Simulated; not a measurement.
# AgIr: a trial structure relaxed, part 2 of 2

Aim: relax AgIr from this start, rock salt type (Fm-3m, No. 225), and see where it ends.

DFT PBE, scalar-relativistic, plane waves, PAW. Earlier steps stand in the parts before.

### Step 4. Relaxing cell and atoms


input.yaml reads:

```yaml
crystal:
  lattice:
    - [0.0, 2.6437740461, 2.6437740461]
    - [2.6437740461, 0.0, 2.6437740461]
    - [2.6437740461, 2.6437740461, 0.0]
  atoms:
    - { symbol: Ag, position: [0.0, 0.0, 0.0] }
    - { symbol: Ir, position: [0.5, 0.5, 0.5] }
basis:
  ecutwfc: 420
kpoints:
  mp_grid: { grid: [18, 18, 18] }
hamiltonian:
  xc: pbe
scf:
  occupations: { method: gaussian, width: 0.1 }
output:
  forces: true
  stress: true
  eigenvalues: true
relax:
  adjacent_minimum: "off"
  f_tol: 0.01
  max_steps: 80
  cell: { stress_tol: 0.05 }
```

Command:

```sh
$ dft run input.yaml --threads 1 --pin off --max-ram 2560MiB --backend cpu --events-out ev --progress --plain --runs-dir out
```

Output (excerpt; [...] marks lines left out):

```text
Warning: RAYON_NUM_THREADS=1 ignored (pool sized by the plan → 1); use --threads N
[...]
Pseudopotentials: kind: paw
Pseudopotential: Ag, paw, valence charge 19, recommended cutoff 420 eV (normal), Ag.paw
Pseudopotential: Ir, paw, valence charge 17, recommended cutoff 420 eV (normal), Ir.paw
Functional definition: PBE
[...]
Crystal: 2 atoms, lattice volume = 36.958 Å³
Basis set: ecut = 420 eV, 725 PW (Γ), exchange–correlation on 50×50×50 points (8 copies of the dense FFT grid, shifted against one another)
Bands: 22, of which v1, the nominal top of the filled ones, is band 18 counted from 1 (17 counted from 0)
Symmetry: 48 space group operations
Space group: Fm-3m (ITA 225), of the structure as read, at distance tolerance 3.3e-5 Å
k-points: 195 of 5832
[...]
SCF iter   1: F=—  HF=-19522.931072 eV  |F-HF|=—  |Δ(HF+E_count)|=         —  Δρ=1.46e-2  dr2=3.92e-2  ethr=1.77e-3  ⟨swp⟩=4.5  Hψ=15922  notcnv=0
[...]
--- Forces (eV/Å), atoms counted from 1 ---
  atom   1  Ag    -0.00000000     0.00000000     0.00000000
  atom   2  Ir     0.00000000    -0.00000000    -0.00000000
[...]
--- Stress (GPa, compression-positive) ---
       -0.001505      -0.000000      -0.000000
       -0.000000      -0.001505      -0.000000
       -0.000000      -0.000000      -0.001505
  P = ⅓ Tr σ = -0.0015 GPa (-0.015 kbar)
--- Band table (eV; the first three rows and the last of 195) ---
[... band rows left out ...]
[...]
--- Relaxed structure (3 steps of the walk, 3 accepted, 1 SCFs on fresh bases) ---
  F+E_penalty+E_count = -19522.92445832 eV   max|allowed force component| = 2.107e-29 eV/Å   (the final SCF, on the basis selected at the relaxed cell)
  cell:  # Å, volume = 37.0204 Å³
    - [6.687675793175462e-34, 2.645272391274947, 2.645272391274947]
    - [2.645272391274947, 7.770442350165775e-34, 2.645272391274947]
    - [2.645272391274947, 2.645272391274947, 6.687675793175462e-34]
  atoms:
    - { symbol: Ag, position: [-5.691230576892164e-37, 9.485384290943897e-38, 2.27649223086522e-36] }
    - { symbol: Ir, position: [0.5, 0.5, 0.5] }
```

It took 9.7 s on 1 thread of AMD EPYC 9B45 (Zen 5), shared host; peak memory 0.49 GiB.

Relaxation path:

```csv
step,energy from step 1 (eV/cell),largest force component (eV/Å),pressure (GPa),volume (Å³)
1,0.0000,0.0000,0.23,36.96
2,0.0000,0.0000,-0.19,37.07
3,0.0000,0.0000,0.00,37.02
4,0.0000,0.0000,0.00,37.02
```

Step 1 is the start. Step 4 repeats the geometry before it on a plane-wave basis chosen anew for that cell, so its energy need not be comparable with the rows above.

Lengths and angles in the start's conventional setting:

|  | before | after | change |
| --- | --- | --- | --- |
| a (Å) | 5.288 | 5.291 | +0.1 % |
| b (Å) | 5.288 | 5.291 | +0.1 % |
| c (Å) | 5.288 | 5.291 | +0.1 % |
| volume (Å³/atom) | 18.48 | 18.51 | +0.2 % |
| shortest distance (Å) | 2.644 | 2.645 | +0.1 % |
| space group (0.01 Å) | Fm-3m | Fm-3m | same |

The run keeps the 48 symmetry operations of the start, so it could not have lowered the symmetry.

### Step 5. Changed: ecutwfc 22.0 Ry, occupations.method methfessel_paxton, occupations.width 0.01

input.yaml reads:

```yaml
crystal:
  lattice:
    - [0.0, 2.6452723913, 2.6452723913]
    - [2.6452723913, 0.0, 2.6452723913]
    - [2.6452723913, 2.6452723913, 0.0]
  atoms:
    - { symbol: Ag, position: [0.0, 0.0, 0.0] }
    - { symbol: Ir, position: [0.5, 0.5, 0.5] }
basis:
  ecutwfc: "22.0 Ry"
kpoints:
  mp_grid: { grid: [18, 18, 18] }
hamiltonian:
  xc: pbe
scf:
  occupations: { method: methfessel_paxton, width: 0.01 }
output:
  forces: true
  eigenvalues: true
  stress: true
```

Command:

```sh
$ dft run input.yaml --threads 1 --pin off --max-ram 2560MiB --backend cpu --events-out ev --progress --plain --runs-dir out
```

Output (excerpt; [...] marks lines left out):

```text
Warning: basis.ecutwfc = 299.325248705868 eV is below the records' recommended 420 eV, and the density's cutoff is lower with it unless basis.ecutrho_ratio is high enough to keep the records' density cutoff: compare with a run at a higher cutoff
Warning: RAYON_NUM_THREADS=1 ignored (pool sized by the plan → 1); use --threads N
[...]
[... 4 set-up lines as earlier in the session ...]
[...]
Crystal: 2 atoms, lattice volume = 37.020 Å³
Basis set: ecut = 299.325248705868 eV, 411 PW (Γ), exchange–correlation on 48×48×48 points (8 copies of the dense FFT grid, shifted against one another)
Bands: 22, of which v1, the nominal top of the filled ones, is band 18 counted from 1 (17 counted from 0)
[... 2 set-up lines as earlier in the session ...]
k-points: 195 of 5832
[...]
SCF converged after 6 iterations
Stability not checked: this state was not tested for a lower state beside it, because cold or Methfessel-Paxton smearing, or corrected tetrahedra, fill the levels in a way that the test cannot read (fill_not_monotonic; see scf.lower_state_search)
Free energy (F): -19522.620467 eV
[...]
E sigma→0 (E₀):  -19522.620459 eV
Entropy (-TS):   -0.000030 eV (-0.015 meV/atom)
Fermi energy:    16.180039 eV
Step filling:    the computed levels leave a gap of 0.0006 eV = 0.1 smearing widths at the electron count; against every level under it full and every level over it empty, smearing changes F+E_penalty+E_count by -0.019 meV and its σ→0 estimate by -0.012 meV
[...]
--- Forces (eV/Å), atoms counted from 1 ---
  atom   1  Ag    -0.00000000     0.00000000     0.00000000
  atom   2  Ir     0.00000000    -0.00000000     0.00000000
[...]
--- Stress (GPa, compression-positive) ---
       -0.018230       0.000000       0.000000
       -0.000000      -0.018230      -0.000000
        0.000000       0.000000      -0.018230
  P = ⅓ Tr σ = -0.0182 GPa (-0.182 kbar)
--- Band table (eV; the first three rows and the last of 195) ---
[... band rows left out ...]
[...]
```

Run time: 1.4 s. Hardware: 1 thread of AMD EPYC 9B45 (Zen 5), shared host; peak memory 0.42 GiB.

| run | ending | energy change | pressure (GPa) | gap (eV) | force (eV/Å) | cycles | time |
| --- | --- | --- | --- | --- | --- | --- | --- |
| step 4 | converged | 0 | 0.0 | 0.00 | 0.00 | - | 9.7 s |
| variant | converged | +148.2 meV/atom (σ→0) | 0.0 | 0.00 | 0.00 | 6 | 1.4 s |

Changing the cutoff and smearing moves the energy by +148.2 meV/atom (σ→0 values). More than one kind of setting changed, and this run alone doesn't tell their shares apart. The log warns that the cutoff is under what these potentials recommend, so the shift holds truncation error. These settings are too coarse to quote as the system's properties.

### Step 6. Results

What follows sums up all 2 parts. Changes of volume or cell count from the first structure of part 1.

Formation energies count from the elements, computed with the same settings in runs not shown here.

| quantity | value |
| --- | --- |
| cell (conventional) | a = 5.291 Å, b = 5.291 Å, c = 5.291 Å, α = 90.00°, β = 90.00°, γ = 90.00° |
| space group | Fm-3m (No. 225) |
| volume | 18.51 Å³/atom |
| gap on the mesh | none (metal) |
| formation energy from the elements | +1.473 eV/atom |

**Reading.** The space group stayed Fm-3m, and from the first guess the volume went from 16.74 to 18.51 Å³/atom. The formation energy of +1.47 eV/atom is positive, so the elements lie lower than this structure; another structure of the compound can lie lower. The runs treat Ir without spin-orbit coupling.
